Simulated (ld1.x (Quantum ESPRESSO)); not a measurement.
# Pr: generating and testing a PAW potential, part 2 of 2

Do these settings give a usable potential? It is generated, then checked for transferability, scattering, ghosts and hardness.

ld1.x (Quantum ESPRESSO) 7.5; PBE, scalar-relativistic. Step numbers count through all parts.

## (3) Configuration tests

File Pr.test.in:

```
 &input
   title='Pr', zed=59., rel=1, dft='PBE', iswitch=2,
   config='[Xe] 4f3 5d0 6s0 6p0'
 /
 &test
   file_pseudo='Pr.UPF', nconf=8,
   configts(1)='4f3 5s2 5p6 5d0 6s0 6p0',
   configts(2)='4f3 5s2 5p6 5d0 6s2 6p0',
   configts(3)='4f3 5s2 5p6 5d0 6s1 6p0',
   configts(4)='4f2 5s2 5p6 5d0 6s0 6p0',
   configts(5)='4f2 5s2 5p6 5d0 6s2 6p0',
   configts(6)='4f3 5s2 5p6 5d0 6s1.5 6p0',
   configts(7)='4f1 5s2 5p6 5d0 6s0 6p0',
   configts(8)='4f3 5s2 5p6 5d0.5 6s1.5 6p0'
 /
```

Launch:

```bash
$ ld1.x < Pr.test.in > Pr.test.out
```

Pr.test.out, the pseudopotential blocks, each with the warnings that came before it:

```text
     ---------------------- Testing the pseudopotential ----------------------

     Pr
     scalar relativistic calculation

     atomic number is 59.00   valence charge is 13.00
     dft =SLA  PW   PBX  PBC   lsd =0 sic =0 latt =0  beta=0.20 tr2=1.0E-14
     mesh =1255 r(mesh) =  99.23220 xmin = -7.00 dx = 0.01250

     n l     nl             e AE (Ry)        e PS (Ry)    De AE-PS (Ry)
     4 3     4F   1( 3.00)       -1.01718       -1.01718        0.00000
     1 0     5S   1( 2.00)       -3.80489       -3.80489       -0.00000
     2 1     5P   1( 6.00)       -2.50940       -2.50940        0.00000
     3 2     5D   1( 0.00)       -0.99255       -0.99255        0.00000
     2 0     6S   1( 0.00)       -0.96939       -0.96939        0.00000
     3 1     6P   1( 0.00)       -0.69991       -0.69991       -0.00000

     eps = 1.9E-15  iter =  4

     Etot =  -18473.466989 Ry,   -9236.733495 Ha, -251344.322773 eV
     Etotps =  -506.699385 Ry,    -253.349692 Ha,   -6893.996336 eV

     Ekin =     180.071622 Ry,      90.035811 Ha,    2449.999232 eV
     Encl =    -326.606894 Ry,    -163.303447 Ha,   -4443.713173 eV
     Ehrt =      70.817606 Ry,      35.408803 Ha,     963.522615 eV
     Ecxc =    -430.981719 Ry,    -215.490859 Ha,   -5863.805010 eV
     (Ecc =     -39.439606 Ry,     -19.719803 Ha,    -536.603170 eV)

     ---------------------- End of pseudopotential test ----------------------

     ---------------------- Testing the pseudopotential ----------------------

     Pr
     scalar relativistic calculation

     atomic number is 59.00   valence charge is 13.00
     dft =SLA  PW   PBX  PBC   lsd =0 sic =0 latt =0  beta=0.20 tr2=1.0E-14
     mesh =1255 r(mesh) =  99.23220 xmin = -7.00 dx = 0.01250

     n l     nl             e AE (Ry)        e PS (Ry)    De AE-PS (Ry)
     4 3     4F   1( 3.00)       -0.09188       -0.09241        0.00053
     1 0     5S   1( 2.00)       -2.86836       -2.86801       -0.00035
     2 1     5P   1( 6.00)       -1.57816       -1.57764       -0.00053
     3 2     5D   1( 0.00)       -0.14869       -0.14899        0.00030
     2 0     6S   1( 2.00)       -0.25442       -0.25418       -0.00024
     3 1     6P   1( 0.00)       -0.09148       -0.09151        0.00003

     eps = 6.9E-15  iter = 16

     Etot =  -18474.668431 Ry,   -9237.334216 Ha, -251360.669226 eV
     Etotps =  -507.900966 Ry,    -253.950483 Ha,   -6910.344685 eV
     dEtot_ae =      -1.201442 Ry
     dEtot_ps =      -1.201582 Ry,   Delta E=       0.000139 Ry

     Ekin =     181.257090 Ry,      90.628545 Ha,    2466.128350 eV
     Encl =    -339.569060 Ry,    -169.784530 Ha,   -4620.072427 eV
     Ehrt =      81.916136 Ry,      40.958068 Ha,    1114.525814 eV
     Ecxc =    -431.505133 Ry,    -215.752567 Ha,   -5870.926422 eV
     (Ecc =     -39.439606 Ry,     -19.719803 Ha,    -536.603170 eV)

     ---------------------- End of pseudopotential test ----------------------

     ---------------------- Testing the pseudopotential ----------------------

     Pr
     scalar relativistic calculation

     atomic number is 59.00   valence charge is 13.00
     dft =SLA  PW   PBX  PBC   lsd =0 sic =0 latt =0  beta=0.20 tr2=1.0E-14
     mesh =1255 r(mesh) =  99.23220 xmin = -7.00 dx = 0.01250

     n l     nl             e AE (Ry)        e PS (Ry)    De AE-PS (Ry)
     4 3     4F   1( 3.00)       -0.51664       -0.51655       -0.00009
     1 0     5S   1( 2.00)       -3.29890       -3.29868       -0.00023
     2 1     5P   1( 6.00)       -2.00786       -2.00762       -0.00024
     3 2     5D   1( 0.00)       -0.53977       -0.53979        0.00003
     2 0     6S   1( 1.00)       -0.59394       -0.59380       -0.00015
     3 1     6P   1( 0.00)       -0.38207       -0.38202       -0.00005

     eps = 4.6E-15  iter = 11

     Etot =  -18474.247966 Ry,   -9237.123983 Ha, -251354.948500 eV
     Etotps =  -507.480557 Ry,    -253.740278 Ha,   -6904.624721 eV
     dEtot_ae =      -0.780977 Ry
     dEtot_ps =      -0.781172 Ry,   Delta E=       0.000195 Ry

     Ekin =     180.891088 Ry,      90.445544 Ha,    2461.148635 eV
     Encl =    -333.728827 Ry,    -166.864413 Ha,   -4540.612002 eV
     Ehrt =      76.610385 Ry,      38.305193 Ha,    1042.337393 eV
     Ecxc =    -431.253204 Ry,    -215.626602 Ha,   -5867.498746 eV
     (Ecc =     -39.439606 Ry,     -19.719803 Ha,    -536.603170 eV)

     ---------------------- End of pseudopotential test ----------------------

     Warning: n=1, l=0 expected 0 nodes, found 1
     Warning: n=2, l=1 expected 0 nodes, found 1
     Warning: n=4, l=3 expected 0 nodes, found 1
     ---------------------- Testing the pseudopotential ----------------------

     Pr
     scalar relativistic calculation

     atomic number is 59.00   valence charge is 13.00
     dft =SLA  PW   PBX  PBC   lsd =0 sic =0 latt =0  beta=0.20 tr2=1.0E-14
     mesh =1255 r(mesh) =  99.23220 xmin = -7.00 dx = 0.01250

     n l     nl             e AE (Ry)        e PS (Ry)    De AE-PS (Ry)
     4 3     4F   1( 2.00)       -2.18949       -1.96730       -0.22219  !
     1 0     5S   1( 2.00)       -4.82032       -4.78888       -0.03144  !
     2 1     5P   1( 6.00)       -3.45554       -3.43106       -0.02447  !
     3 2     5D   1( 0.00)       -1.75753       -1.74535       -0.01218  !
     2 0     6S   1( 0.00)       -1.54450       -1.52520       -0.01929  !
     3 1     6P   1( 0.00)       -1.19746       -1.20522        0.00777  !

     eps = 4.4E-15  iter = 30

     Etot =  -18471.881003 Ry,   -9235.940502 Ha, -251322.744337 eV
     Etotps =  -505.182887 Ry,    -252.591444 Ha,   -6873.363333 eV
     dEtot_ae =       1.585986 Ry
     dEtot_ps =       1.516498 Ry,   Delta E=       0.069488 Ry

     Ekin =     190.677843 Ry,      95.338922 Ha,    2594.304219 eV
     Encl =    -326.205286 Ry,    -163.102643 Ha,   -4438.249010 eV
     Ehrt =      60.650107 Ry,      30.325053 Ha,     825.186741 eV
     Ecxc =    -430.305552 Ry,    -215.152776 Ha,   -5854.605283 eV
     (Ecc =     -39.439606 Ry,     -19.719803 Ha,    -536.603170 eV)

     ---------------------- End of pseudopotential test ----------------------

     ---------------------- Testing the pseudopotential ----------------------

     Pr
     scalar relativistic calculation

     atomic number is 59.00   valence charge is 13.00
     dft =SLA  PW   PBX  PBC   lsd =0 sic =0 latt =0  beta=0.20 tr2=1.0E-14
     mesh =1255 r(mesh) =  99.23220 xmin = -7.00 dx = 0.01250

     n l     nl             e AE (Ry)        e PS (Ry)    De AE-PS (Ry)
     4 3     4F   1( 2.00)       -1.06497       -0.90964       -0.15533  !
     1 0     5S   1( 2.00)       -3.70415       -3.69272       -0.01143  !
     2 1     5P   1( 6.00)       -2.35289       -2.34332       -0.00957  !
     3 2     5D   1( 0.00)       -0.73855       -0.73752       -0.00104
     2 0     6S   1( 2.00)       -0.70215       -0.69617       -0.00598  !
     3 1     6P   1( 0.00)       -0.45417       -0.46034        0.00617  !

     eps = 3.8E-15  iter = 29

     Etot =  -18474.115159 Ry,   -9237.057580 Ha, -251353.141578 eV
     Etotps =  -507.394383 Ry,    -253.697191 Ha,   -6903.452267 eV
     dEtot_ae =      -0.648170 Ry
     dEtot_ps =      -0.694998 Ry,   Delta E=       0.046828 Ry

     Ekin =     189.652025 Ry,      94.826013 Ha,    2580.347255 eV
     Encl =    -338.732035 Ry,    -169.366017 Ha,   -4608.684117 eV
     Ehrt =      72.528806 Ry,      36.264403 Ha,     986.804671 eV
     Ecxc =    -430.843179 Ry,    -215.421589 Ha,   -5861.920075 eV
     (Ecc =     -39.439606 Ry,     -19.719803 Ha,    -536.603170 eV)

     ---------------------- End of pseudopotential test ----------------------

     ---------------------- Testing the pseudopotential ----------------------

     Pr
     scalar relativistic calculation

     atomic number is 59.00   valence charge is 13.00
     dft =SLA  PW   PBX  PBC   lsd =0 sic =0 latt =0  beta=0.20 tr2=1.0E-14
     mesh =1255 r(mesh) =  99.23220 xmin = -7.00 dx = 0.01250

     n l     nl             e AE (Ry)        e PS (Ry)    De AE-PS (Ry)
     4 3     4F   1( 3.00)       -0.29370       -0.29389        0.00019
     1 0     5S   1( 2.00)       -3.07305       -3.07271       -0.00035
     2 1     5P   1( 6.00)       -1.78280       -1.78235       -0.00045
     3 2     5D   1( 0.00)       -0.33551       -0.33561        0.00010
     2 0     6S   1( 1.50)       -0.41889       -0.41865       -0.00024
     3 1     6P   1( 0.00)       -0.23117       -0.23112       -0.00005

     eps = 9.4E-15  iter = 13

     Etot =  -18474.500674 Ry,   -9237.250337 Ha, -251358.386777 eV
     Etotps =  -507.733256 Ry,    -253.866628 Ha,   -6908.062871 eV
     dEtot_ae =      -1.033685 Ry
     dEtot_ps =      -1.033871 Ry,   Delta E=       0.000186 Ry

     Ekin =     181.119969 Ry,      90.559985 Ha,    2464.262720 eV
     Encl =    -336.814685 Ry,    -168.407343 Ha,   -4582.597249 eV
     Ehrt =      79.344475 Ry,      39.672238 Ha,    1079.536580 eV
     Ecxc =    -431.383015 Ry,    -215.691508 Ha,   -5869.264922 eV
     (Ecc =     -39.439606 Ry,     -19.719803 Ha,    -536.603170 eV)

     ---------------------- End of pseudopotential test ----------------------
```

2 tests gave no usable energy difference (4f1 5s2 5p6 5d0 6s0 6p0; 4f3 5s2 5p6 5d0.5 6s1.5 6p0); the test run stopped with "negative rho".

The tests as a table, with energies relative to 4f3 5s2 5p6 5d0 6s0 6p0. A star marks tests that logged a warning.

| valence configuration | charge | ΔE all-electron (eV) | error AE − PS (meV) |
| --- | --- | --- | --- |
| 4f3 5s2 5p6 5d0 6s2 6p0 | 0 | -16.346 | +1.9 |
| 4f3 5s2 5p6 5d0 6s1 6p0 | +1 | -10.626 | +2.7 |
| 4f2 5s2 5p6 5d0 6s0 6p0 * | +3 | 21.578 | +945 |
| 4f2 5s2 5p6 5d0 6s2 6p0 | +1 | -8.819 | +637 |
| 4f3 5s2 5p6 5d0 6s1.5 6p0 | +0.5 | -14.064 | +2.5 |

## (4) Scattering by logarithmic derivatives

Taken from the files of the generation run. The phase is arctan(r·u′/u) with u = r·R, unwrapped, with energies in Ry. A pole is an energy at which the radial function vanishes at the test radius. The pseudo phase is shifted by a multiple of π to meet the all-electron one at the reference energy. Levels narrower than the energy grid can be missing from the poles. The last column is the largest difference on the grid between −1 and +1 Ry.

| channel | radius (bohr) | reference (Ry) | poles AE | poles PS | window around the reference with phases within 0.05 rad (Ry) | largest difference near zero (rad) |
| --- | --- | --- | --- | --- | --- | --- |
| s | 4.73 | -0.97 | -3.81, -0.63, 2.01 | -3.81, -2.11, -0.63, 2.06 | -2.1 to 0.5 | 0.061 |
| p | 4.73 | -0.70 | -2.51, -0.09, 2.71 | -2.51, -0.09, 2.73 | below 4.3 | 0.001 |
| d | 4.73 | -0.99 | -0.91, 0.95, 3.99 | -0.91, 0.94, 2.77 | below -0.2 | 0.080 |
| f | 4.73 | -1.02 | -1.00, 0.49, 2.65 | -1.00, 0.49, 2.65 | below 4.0 | 0.008 |

Phases (rad) along the scan:

| E (Ry) | d AE | d PS | f AE | f PS |
| --- | --- | --- | --- | --- |
| -6.00 | 1.479 | 1.479 | 1.481 | 1.481 |
| -5.48 | 1.474 | 1.474 | 1.477 | 1.477 |
| -4.96 | 1.468 | 1.468 | 1.472 | 1.472 |
| -4.44 | 1.461 | 1.461 | 1.465 | 1.465 |
| -3.92 | 1.452 | 1.452 | 1.458 | 1.458 |
| -3.40 | 1.441 | 1.441 | 1.448 | 1.448 |
| -2.88 | 1.426 | 1.425 | 1.436 | 1.436 |
| -2.36 | 1.403 | 1.402 | 1.419 | 1.419 |
| -1.84 | 1.364 | 1.362 | 1.393 | 1.393 |
| -1.32 | 1.243 | 1.239 | 1.345 | 1.345 |
| -0.80 | -1.712 | -1.716 | -1.881 | -1.880 |
| -0.28 | -2.183 | -2.217 | -2.555 | -2.548 |
| 0.24 | -4.364 | -4.372 | -4.576 | -4.573 |
| 0.76 | -4.667 | -4.667 | -4.814 | -4.812 |
| 1.28 | -4.776 | -4.792 | -5.285 | -5.271 |
| 1.80 | -4.916 | -5.287 | -7.603 | -7.601 |
| 2.32 | -6.130 | -7.741 | -7.801 | -7.801 |
| 2.84 | -7.654 | -7.866 | -7.881 | -7.881 |
| 3.36 | -7.787 | -7.951 | -7.965 | -7.964 |
| 3.88 | -7.844 | -8.179 | -8.256 | -8.238 |
| 4.40 | -7.888 | -10.564 | -10.668 | -10.638 |
| 4.92 | -7.941 | -10.881 | -10.900 | -10.893 |

## (5) Cutoff and ghost test in a Bessel basis

A separate test, outside the generator: the pseudo-atom's Hamiltonian at the reference potential is diagonalised in spherical Bessel functions j_l(qr) that vanish at 20 bohr, with q² up to the cutoff.

All-electron valence levels (Ry): 5s -3.8049, 6s -0.9694, 5p -2.5094, 6p -0.6999, 5d -0.9926, 4f -1.0172. The lowest levels of each channel (Ry) by cutoff; the last column sums, over occupied levels, occupation times the distance from the level at 400 Ry. A positive value at high cutoff is not a bound level.

| cutoff (Ry) | s #1 | s #2 | s #3 | p #1 | p #2 | d #1 | f #1 | Σ f·Δε (mRy) |
| --- | --- | --- | --- | --- | --- | --- | --- | --- |
| 8 | -3.8040 | -0.9579 | -0.4046 | -2.4798 | -0.6805 | -0.9925 | -0.2988 | 2335.3 |
| 15 | -3.8048 | -0.9690 | -0.4080 | -2.5092 | -0.6977 | -0.9926 | -0.3058 | 2135.9 |
| 25 | -3.8049 | -0.9695 | -0.7395 | -2.5094 | -0.6999 | -0.9926 | -0.9567 | 181.8 |
| 35 | -3.8049 | -1.8747 | -0.9694 | -2.5094 | -0.6999 | -0.9926 | -1.0147 | 7.8 |
| 40 | -3.8049 | -2.0130 | -0.9694 | -2.5094 | -0.6999 | -0.9926 | -1.0159 | 4.1 |
| 55 | -3.8049 | -2.0943 | -0.9694 | -2.5094 | -0.6999 | -0.9926 | -1.0168 | 1.2 |
| 60 | -3.8049 | -2.0989 | -0.9694 | -2.5094 | -0.6999 | -0.9926 | -1.0170 | 0.6 |
| 80 | -3.8049 | -2.1022 | -0.9694 | -2.5094 | -0.6999 | -0.9926 | -1.0171 | 0.2 |
| 400 | -3.8049 | -2.1024 | -0.9694 | -2.5094 | -0.6999 | -0.9926 | -1.0172 | 0.0 |

The sum stays within 10 mRy from 35 Ry and within 1 mRy from 60 Ry. The sum leaves out empty levels, which can need more. Ghost test: ghost state, bound below the all-electron valence or empty levels of the same l: s at -28.6 eV.

## (6) What came out

What follows sums up all 2 parts.

| quantity | value |
| --- | --- |
| cutoffs for 10 and 1 mRy, occupied levels | 35 Ry and 60 Ry |
| bound ghosts | s at -28.60 eV |
| largest test error (AE − PS) | +945 meV, for 4f2 5s2 5p6 5d0 6s0 6p0 (this test logged a warning) (2 tests unsolved) |
| largest phase difference near zero energy, channels read | 0.080 rad |
| lowest eigenvalue of the overlap (Bessel basis) | 0.059 (s) |
| density cutoff estimated by the generator | 269 Ry |

**Reading.** A bound ghost (s) makes it unfit for use: electrons can fall into a state that the atom doesn't have. The worst unpolarised test, 4f2 5s2 5p6 5d0 6s0 6p0, is off by 945 meV on 21.6 eV; by total energies transferability rates as poor. The test run broke off, so later configurations gave nothing; the verdict rests on few tests. By its cutoff, 35 Ry for the looser tolerance, it is soft on the atom at that tolerance. The slowest occupied level is 4f: taken alone it needs 50 Ry to come within 1 mRy, against 15 Ry for 5p. Near zero energy the largest phase difference among the channels read is 0.08 rad, in the d channel. All of this concerns the isolated atom, not yet a solid.

The run behind this needed 2.2 s of wall time on one thread of Arm Neoverse V2. The machine was shared with other jobs, which can slow a run.
